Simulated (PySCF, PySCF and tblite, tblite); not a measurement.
# C6H7NO2: conformers and averaged spectra, part 2 of 2

PySCF and tblite. Atoms count from 0. The steps go on from the part before.

### Step 5. Couplings, conformer 1: B3LYP/6-31G*+pcJ-1

The job: settings as JSON, then the geometry in Å.

```
{"job": {"xc": "B3LYP", "basis": {"default": "6-31G*", "H": "pcJ-1"}, "nuclei": ["H", "F", "P", "Si", "B"], "kind": "j"}, "charge": 0, "multiplicity": 1}
C     -1.969246     1.298594     0.877804
O     -1.406271     0.037087     0.576528
C     -0.576346     0.029908    -0.537460
C     -0.109784    -1.418884    -0.779840
C      1.342420    -1.336747    -0.434123
C      1.647921    -0.060553    -0.173326
C      2.905401     0.463656     0.194285
N      3.936493     0.864778     0.492077
O      0.596554     0.807051    -0.309391
H     -2.592038     1.147239     1.755900
H     -1.190819     2.034475     1.094747
H     -2.581170     1.657165     0.042408
H     -1.089699     0.488232    -1.400018
H     -0.269814    -1.743810    -1.808928
H     -0.658924    -2.083730    -0.111468
H      2.007723    -2.175517    -0.398155
```

What it wrote:

```text
coarse grid: 14096 points
cycle   1  E = -437.9199926380  dE =  1.559e+00  |g| = 8.478e-01  |ddm| = 4.096e+00
cycle   2  E = -437.6114036142  dE =  3.086e-01  |g| = 1.494e+00  |ddm| = 2.057e+00
cycle   3  E = -438.0444410003  dE = -4.330e-01  |g| = 2.968e-01  |ddm| = 1.515e+00
cycle   4  E = -438.0625195777  dE = -1.808e-02  |g| = 1.036e-01  |ddm| = 3.244e-01
cycle   5  E = -438.0647421785  dE = -2.223e-03  |g| = 2.204e-02  |ddm| = 1.132e-01
cycle   6  E = -438.0648402092  dE = -9.803e-05  |g| = 7.912e-03  |ddm| = 2.417e-02
cycle   7  E = -438.0648533027  dE = -1.309e-05  |g| = 3.323e-03  |ddm| = 1.012e-02
cycle   8  E = -438.0648561353  dE = -2.833e-06  |g| = 8.137e-04  |ddm| = 3.752e-03
final grid: 138264 points
cycle   9  E = -437.9929105773  dE = -3.600e-05  |g| = 6.215e-03  |ddm| = 2.589e-02
cycle  10  E = -437.9929066368  dE =  3.940e-06  |g| = 7.716e-03  |ddm| = 1.104e-02
cycle  11  E = -437.9929196639  dE = -1.303e-05  |g| = 1.422e-03  |ddm| = 6.077e-03
cycle  12  E = -437.9929200384  dE = -3.745e-07  |g| = 5.002e-04  |ddm| = 1.627e-03
cycle  13  E = -437.9929200861  dE = -4.775e-08  |g| = 1.882e-04  |ddm| = 5.247e-04
cycle  14  E = -437.9929200933  dE = -7.210e-09  |g| = 4.224e-05  |ddm| = 1.897e-04
cycle  15  E = -437.9929200937  dE = -3.760e-10  |g| = 1.139e-05  |ddm| = 4.579e-05
converged SCF energy = -437.9929200937

Indirect spin-spin couplings (Hz)
  i      j    bonds     total        FC       PSO       DSO        SD
  9 H   10 H    2    -11.890   -11.295     1.954    -2.549         -
  9 H   11 H    2    -12.089   -11.456     1.976    -2.608         -
  9 H   12 H    4     -0.915    -0.350     1.204    -1.770         -
  9 H   13 H    5     -0.402    -0.017     0.906    -1.291         -
  9 H   14 H    5     -0.214    -0.008     0.457    -0.662         -
  9 H   15 H    6     -0.154     0.173     0.698    -1.024         -
 10 H   11 H    2     -9.312    -8.819     1.830    -2.322         -
 10 H   12 H    4      0.523     0.620     0.252    -0.349         -
 10 H   13 H    5     -0.493    -0.078     0.958    -1.373         -
 10 H   14 H    5     -0.500    -0.106     0.874    -1.269         -
 10 H   15 H    6     -0.384    -0.019     0.718    -1.082         -
 11 H   12 H    4      0.780     0.168    -1.286     1.898         -
 11 H   13 H    5     -0.181     0.019     0.484    -0.685         -
 11 H   14 H    5     -0.403    -0.094     0.679    -0.988         -
 11 H   15 H    6     -0.362     0.024     0.825    -1.212         -
 12 H   13 H    3      9.187     8.902    -0.375     0.660         -
 12 H   14 H    3      2.861     3.390     1.184    -1.713         -
 12 H   15 H    4     -0.822    -0.204     1.275    -1.893         -
 13 H   14 H    2    -21.046   -20.792     1.819    -2.074         -
 13 H   15 H    3      3.851     4.090     0.723    -0.962         -
 14 H   15 H    3      4.362     4.517     0.596    -0.751         -
```

Wall time 28 s (1 thread of Arm Neoverse V1, shared host); peak memory 0.92 GiB.

Key values: HOMO -6.65 eV, LUMO -1.12 eV; dipole 4.38 D.

### Step 6. Couplings, conformer 2: B3LYP/6-31G*+pcJ-1

The job: settings as JSON, then the geometry in Å.

```
{"job": {"xc": "B3LYP", "basis": {"default": "6-31G*", "H": "pcJ-1"}, "nuclei": ["H", "F", "P", "Si", "B"], "kind": "j"}, "charge": 0, "multiplicity": 1}
C      1.830705     0.956802     0.080339
O      1.580371     0.185157     1.241222
C      0.309279    -0.371780     1.348398
C     -0.000122    -1.472696     0.300004
C     -1.081680    -0.835240    -0.511195
C     -1.415265     0.325308     0.066646
C     -2.393184     1.246241    -0.366476
N     -3.188048     1.978376    -0.746760
O     -0.707178     0.613495     1.202974
H      2.862608     1.287345     0.169390
H      1.714442     0.369692    -0.836636
H      1.172485     1.829227     0.036725
H      0.269781    -0.745648     2.377894
H     -0.344593    -2.392348     0.776345
H      0.890144    -1.711806    -0.284254
H     -1.507343    -1.253182    -1.401181
```

What it wrote:

```text
coarse grid: 14096 points
cycle   1  E = -437.9134134672  dE =  1.556e+00  |g| = 8.537e-01  |ddm| = 4.103e+00
cycle   2  E = -437.5893615095  dE =  3.241e-01  |g| = 1.521e+00  |ddm| = 2.086e+00
cycle   3  E = -438.0386123828  dE = -4.493e-01  |g| = 3.044e-01  |ddm| = 1.552e+00
cycle   4  E = -438.0578920574  dE = -1.928e-02  |g| = 1.039e-01  |ddm| = 3.299e-01
cycle   5  E = -438.0601110888  dE = -2.219e-03  |g| = 2.451e-02  |ddm| = 1.157e-01
cycle   6  E = -438.0602271536  dE = -1.161e-04  |g| = 9.734e-03  |ddm| = 2.776e-02
cycle   7  E = -438.0602479355  dE = -2.078e-05  |g| = 3.757e-03  |ddm| = 1.240e-02
cycle   8  E = -438.0602515049  dE = -3.569e-06  |g| = 7.547e-04  |ddm| = 4.030e-03
final grid: 138264 points
cycle   9  E = -437.9885152805  dE = -3.716e-05  |g| = 6.863e-03  |ddm| = 2.638e-02
cycle  10  E = -437.9885074999  dE =  7.781e-06  |g| = 9.262e-03  |ddm| = 1.233e-02
cycle  11  E = -437.9885259198  dE = -1.842e-05  |g| = 1.807e-03  |ddm| = 7.726e-03
cycle  12  E = -437.9885266113  dE = -6.916e-07  |g| = 5.403e-04  |ddm| = 2.138e-03
cycle  13  E = -437.9885266677  dE = -5.631e-08  |g| = 2.143e-04  |ddm| = 5.633e-04
cycle  14  E = -437.9885266762  dE = -8.583e-09  |g| = 7.690e-05  |ddm| = 2.354e-04
cycle  15  E = -437.9885266774  dE = -1.154e-09  |g| = 3.097e-05  |ddm| = 8.658e-05
cycle  16  E = -437.9885266776  dE = -2.215e-10  |g| = 4.708e-06  |ddm| = 3.074e-05
converged SCF energy = -437.9885266776

Indirect spin-spin couplings (Hz)
  i      j    bonds     total        FC       PSO       DSO        SD
  9 H   10 H    2    -12.365   -11.821     1.826    -2.370         -
  9 H   11 H    2    -12.607   -12.078     1.836    -2.366         -
  9 H   12 H    4     -0.917    -0.345     1.378    -1.950         -
  9 H   13 H    5     -0.531    -0.074     1.035    -1.492         -
  9 H   15 H    6     -0.386    -0.033     0.781    -1.133         -
 10 H   11 H    2     -8.855    -8.449     1.609    -2.015         -
 10 H   12 H    4     -1.441    -0.767     1.361    -2.035         -
 10 H   13 H    5     -0.392    -0.104     0.725    -1.013         -
 10 H   14 H    5      0.428    -0.428    -1.971     2.828         -
 10 H   15 H    6      0.194     0.151    -0.115     0.158         -
 11 H   12 H    4     -1.281    -0.678     1.204    -1.807         -
 11 H   13 H    5     -0.443     0.049     1.121    -1.613         -
 11 H   14 H    5     -0.304    -0.064     0.507    -0.748         -
 11 H   15 H    6     -0.237     0.007     0.471    -0.715         -
 12 H   13 H    3     10.826    10.500    -0.408     0.734         -
 12 H   14 H    3      3.102     3.603     1.124    -1.625         -
 12 H   15 H    4     -0.801    -0.180     1.294    -1.915         -
 13 H   14 H    2    -22.003   -21.813     1.751    -1.941         -
 13 H   15 H    3      3.844     4.096     0.722    -0.974         -
 14 H   15 H    3      4.318     4.458     0.548    -0.687         -
```

Wall time 30 s (1 thread of Arm Neoverse V1, shared host); peak memory 0.92 GiB.

This run: HOMO -6.77 eV, LUMO -1.25 eV; dipole 4.11 D.

### Step 7. The ensemble: properties at PBE0/pcSseg-1

The job: settings as JSON, then the geometry in Å.

```
{"job": {"study": "conf", "smiles": "CO[C@@H]1CC=C(C#N)O1", "search": {"seed": 3633, "n_embed": 60, "ff_keep": 14, "window": 3.0, "nmax": 9, "temps": [220, 260, 298.15, 340, 380], "t_ref": 298.15, "order": 0.0005}, "level": {"nmr": {"xc": "PBE0", "basis": "pcSseg-1"}, "j": {"xc": "B3LYP", "basis": {"default": "6-31G*", "H": "pcJ-1"}, "nuclei": ["H", "F", "P", "Si", "B"]}}, "kind": "conf"}, "charge": 0, "multiplicity": 1}
C     -1.969246     1.298594     0.877804
O     -1.406271     0.037087     0.576528
C     -0.576346     0.029908    -0.537460
C     -0.109784    -1.418884    -0.779840
C      1.342420    -1.336747    -0.434123
C      1.647921    -0.060553    -0.173326
C      2.905401     0.463656     0.194285
N      3.936493     0.864778     0.492077
O      0.596554     0.807051    -0.309391
H     -2.592038     1.147239     1.755900
H     -1.190819     2.034475     1.094747
H     -2.581170     1.657165     0.042408
H     -1.089699     0.488232    -1.400018
H     -0.269814    -1.743810    -1.808928
H     -0.658924    -2.083730    -0.111468
H      2.007723    -2.175517    -0.398155
```

What it wrote:

```text
conformer  sym    E(xTB)   E(DFT)   G(298.15 K)  weight  dipole/D
    1     C1      0.000    0.000    0.000   0.9543    4.606
    2     C1      1.658    1.557    1.801   0.0457    4.342

mean shielding (ppm) by class
class atoms           220 K      260 K   298.15 K      340 K      380 K
  0 C  0            129.452    129.568    129.696    129.846    129.993
  1 O  1            248.679    248.726    248.779    248.841    248.902
  2 C  2             77.648     77.685     77.726     77.774     77.822
  3 C  3            143.242    143.306    143.378    143.462    143.545
  4 C  4              60.77     60.774     60.779     60.785      60.79
  5 C  5             48.848     48.838     48.827     48.813       48.8
  6 C  6             70.136     70.139     70.143     70.147     70.151
  7 N  7            -57.884    -57.897    -57.913     -57.93    -57.948
  8 O  8            165.465    165.552    165.648    165.762    165.873
  9 H  9,10,11        28.07     28.074     28.079     28.084     28.089
 10 H  12             26.14     26.132     26.123     26.112     26.102
 11 H  13            28.585     28.586     28.586     28.587     28.587
 12 H  14            28.816     28.816     28.817     28.817     28.818
 13 H  15            25.695     25.695     25.694     25.694     25.693
```

The search (ETKDG and KDG, MMFF94s, GFN2-xTB) embedded 60 structures, kept 3 distinct ones after the force field and 2 after xTB; 2 were carried on (window 3.0 kcal/mol at the search's own energies). Energies: PBE0/pcSseg-1 with D3(BJ).

The conformers at 298 K:

| no. | group | mirror pair | ΔE xTB | ΔE DFT | ΔG | weight (%) | μ (D) | C0–O1–C2–O8 (°) | A, B, C (GHz) |
| --- | --- | --- | --- | --- | --- | --- | --- | --- | --- |
| 1 | C1 | no | 0.00 | 0.00 | 0.00 | 95.4 | 4.61 | 66 | 3.34, 1.11, 0.89 |
| 2 | C1 | no | 1.66 | 1.56 | 1.80 | 4.6 | 4.34 | -53 | 3.27, 1.17, 1.03 |

Energies in kcal/mol. ΔG holds xTB vibrations and rotation, symmetry numbers and mirror pairs.

Weights (%) by temperature:

| no. | 220 K | 260 K | 298 K | 340 K | 380 K |
| --- | --- | --- | --- | --- | --- |
| 1 | 98.2 | 96.9 | 95.4 | 93.7 | 92.0 |
| 2 | 1.8 | 3.1 | 4.6 | 6.3 | 8.0 |

How the weights hang on the way they are made:

| scheme | 1 | 2 | mean μ (D) |
| --- | --- | --- | --- |
| DFT free energy | 95 | 5 | 4.59 |
| DFT energy, symmetry counted | 93 | 7 | 4.59 |
| DFT energy alone | 93 | 7 | 4.59 |
| xTB energy, symmetry counted | 94 | 6 | 4.59 |
| xTB free energy | 96 | 4 | 4.60 |
| lowest conformer only | 100 | 0 | 4.61 |
| equal weights | 50 | 50 | 4.47 |
| conformers found from three starts alone | 100 | 0 | 4.61 |

Shifts against references run at the same level (¹⁵N NH3 267.7, ¹³C TMS 186.9, ¹H TMS 31.72, ¹⁷O H2O 336.1 ppm of shielding), by class of atoms, at 298 K:

| atoms | environment | no. 1 | no. 2 | average |
| --- | --- | --- | --- | --- |
| C5 | alkene carbon bearing oxygen | 138.1 | 138.8 | 138.1 |
| C4 | β carbon of an enol-ether or enamine type C=C | 126.2 | 125.8 | 126.1 |
| C6 | nitrile carbon | 116.8 | 116.5 | 116.8 |
| C2 | sp3 carbon bearing two oxygens | 109.3 | 106.5 | 109.2 |
| C0 | methyl carbon bonded to O | 57.6 | 49.0 | 57.2 |
| C3 | allylic sp3 CH2 | 43.8 | 38.9 | 43.5 |
| H15 | hydrogen on a β carbon of an enol-ether or enamine type C=C | 6.02 | 6.04 | 6.02 |
| H12 | hydrogen on an sp3 carbon bearing two oxygens | 5.57 | 6.17 | 5.59 |
| H9, H10, H11 | hydrogen on a methyl carbon bonded to O | 3.65 | 3.34 | 3.64 |
| H13 | hydrogen on an allylic sp3 CH2 | 3.13 | 3.10 | 3.13 |
| H14 | hydrogen on an allylic sp3 CH2 | 2.90 | 2.87 | 2.90 |
| O8 | ether oxygen | 170.7 | 164.2 | 170.4 |
| O1 | ether oxygen | 87.5 | 83.9 | 87.3 |
| N7 | nitrile nitrogen | 325.6 | 326.6 | 325.6 |

Couplings (Hz, B3LYP/6-31G*+pcJ-1; one pair named for each class), from conformers that hold 100 % of the weight:

| pair | bonds | no. 1 | no. 2 | average |
| --- | --- | --- | --- | --- |
| H13–H14 | 2 | -21.1 | -22.0 | -21.1 |
| H9–H10 | 2 | -11.1 | -11.3 | -11.1 |
| H12–H13 | 3 | 9.2 | 10.8 | 9.3 |
| H14–H15 | 3 | 4.4 | 4.3 | 4.4 |
| H13–H15 | 3 | 3.9 | 3.8 | 3.9 |
| H12–H14 | 3 | 2.9 | 3.1 | 2.9 |
| H12–H15 | 4 | -0.8 | -0.8 | -0.8 |

Effective distances for nuclear Overhauser effects, ⟨r⁻⁶⟩^(−1/6) over all pairs of two classes (Å): H13···H14 1.77; H12···H13 2.41; H14···H15 2.68; H13···H15 2.71; H9···H12 2.73; H12···H14 2.91; H9···H14 3.91.

### Step 8. What came out

This closing draws on all 2 parts.

| quantity | value |
| --- | --- |
| conformers | 2; the first in weight is no. 1 (C1), 95 % at 298 K |
| root-mean-square dipole | 4.59 D |
| averaged ¹³C shifts (PBE0/pcSseg-1) | 138.1, 126.1, 116.8, 109.2, 57.2, 43.5 ppm |
| averaged ¹H shifts (PBE0/pcSseg-1) | 6.02, 5.59, 3.64, 3.13, 2.90 ppm |

Conformer 1 leads with 95 % at 298 K, and its share goes from 98 % at 220 K to 92 % at 380 K.
